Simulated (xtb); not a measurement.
# CuBr2 (SMILES [Br][Cu][Br]): GFN-FF

Aim: the energy change on altering one bond length of CuBr2 at GFN-FF, from 2 runs. 

The results are computed with xtb 6.7.1.

6 further runs of the same task are left out: 6 set aside as unsound or not needed.

## Step 1: The molecule

CuBr2 has 3 atoms, charge 0, and is taken as a doublet. As SMILES, `[Br][Cu][Br]`. Geometry: a GFN2-xTB relaxation, a rough one for these elements and not checked as a minimum.

Bond lengths: Cu1–Br2 2.212 Å, Cu1–Br3 2.212 Å. Angles: Br2–Cu1–Br3 180.0°.

## Step 2: Energy and forces at GFN-FF

detailed.inp

```
$chrg 0
$spin 1
$end
```

struc.xyz

```xyz
3

Cu     0.000010     0.000010     0.000050
Br    -0.015510    -0.019500     2.211600
Br     0.015500     0.019500    -2.211650
```

On the command line:

```console
$ xtb struc.xyz --gff --input detailed.inp --grad -P 1 | tee out.txt
```

Log, cut to the lines that bear on the results:

```text
* xtb version 6.7.1
[...]
         ::                     SUMMARY                     ::
         :::::::::::::::::::::::::::::::::::::::::::::::::::::
         :: total energy              -0.175425315853 Eh    ::
         :: gradient norm              0.030404900923 Eh/a0 ::
         ::.................................................::
         :: bond energy               -0.178005391795 Eh    ::
         :: angle energy               0.000000000000 Eh    ::
         :: torsion energy             0.000000000000 Eh    ::
         :: repulsion energy           0.010929522546 Eh    ::
         :: electrostat energy        -0.006930077909 Eh    ::
         :: dispersion energy         -0.001419368695 Eh    ::
         :: HB energy                  0.000000000000 Eh    ::
         :: XB energy                  0.000000000000 Eh    ::
         :: bonded atm energy          0.000000000000 Eh    ::
         :: external energy            0.000000000000 Eh    ::
         :: add. restraining           0.000000000000 Eh    ::
         :: total charge              -0.000000000000 e     ::
[...]
molecular dipole:
                 x           y           z       tot (Debye)
 q only:        0.000       0.000      -0.000       0.000
           -------------------------------------------------
          | TOTAL ENERGY               -0.175425315853 Eh   |
          | GRADIENT NORM               0.030404900923 Eh/α |
           -------------------------------------------------
########################################################################
[WARNING] Runtime exception occurred
-1- gfnff_setup: Could not read topology file.
########################################################################
[...]
```

Standard error:

```text
normal termination of xtb
```

Wall time 0.017 s (1 thread of Intel Xeon Platinum 8488C (Sapphire Rapids), shared host).

## Step 3: The distorted shape, same level

xtb.inp

```
$chrg 0
$spin 1
$end
```

geom.xyz

```xyz
3
CuBr2
Cu     0.004666     0.005863    -0.663417
Br    -0.015510    -0.019500     2.211600
Br     0.020156     0.025353    -2.875117
```

On the command line:

```console
$ xtb geom.xyz --grad --gfnff --input xtb.inp | tee xtb.out
```

Log, cut to the lines that bear on the results:

```text
* xtb version 6.7.1
[...]
         ::                     SUMMARY                     ::
         :::::::::::::::::::::::::::::::::::::::::::::::::::::
         :: total energy              -0.139580431584 Eh    ::
         :: gradient norm              0.084240375068 Eh/a0 ::
         ::.................................................::
         :: bond energy               -0.135473810009 Eh    ::
         :: angle energy               0.000000000000 Eh    ::
         :: torsion energy             0.000000000000 Eh    ::
         :: repulsion energy           0.005517012684 Eh    ::
         :: electrostat energy        -0.008356312284 Eh    ::
         :: dispersion energy         -0.001267321975 Eh    ::
         :: HB energy                  0.000000000000 Eh    ::
         :: XB energy                  0.000000000000 Eh    ::
         :: bonded atm energy          0.000000000000 Eh    ::
         :: external energy            0.000000000000 Eh    ::
         :: add. restraining           0.000000000000 Eh    ::
         :: total charge               0.000000000000 e     ::
[...]
molecular dipole:
                 x           y           z       tot (Debye)
 q only:        0.001       0.002      -0.176       0.447
           -------------------------------------------------
          | TOTAL ENERGY               -0.139580431584 Eh   |
          | GRADIENT NORM               0.084240375068 Eh/α |
           -------------------------------------------------
########################################################################
[WARNING] Runtime exception occurred
-1- gfnff_setup: Could not read topology file.
########################################################################
[...]
```

Standard error:

```text
normal termination of xtb
```

Run time: 0.017 s. Hardware: 1 thread of Intel Xeon Platinum 8488C (Sapphire Rapids), shared host.

## Step 4: Summary of results

At GFN-FF:

| quantity | value |
| --- | --- |
| first shape: steric energy (arbitrary zero) | -0.17543 Eh |
| first shape: dipole moment (from atomic charges) | 0.00 D |
| first shape: dispersion energy | -3.73 kJ/mol |
| first shape: largest force on an atom | 1.107 eV/Å |
| distorted shape: steric energy (arbitrary zero) | -0.13958 Eh |
| distorted shape: dipole moment (from atomic charges) | 0.45 D |
| distorted shape: dispersion energy | -3.33 kJ/mol |
| distorted shape: largest force on an atom | 3.445 eV/Å |
| energy change with the Cu1–Br2 bond stretched from 2.212 to 2.875 Å | 0.975 eV |

In words: With the Cu1–Br2 bond stretched from 2.212 to 2.875 Å the energy rises by 0.98 eV (94.1 kJ/mol). The first shape isn't relaxed at this level, so the change isn't measured from a minimum. The largest force (first shape) is 1.11 eV/Å: the shape isn't a stationary point for this species at this level.
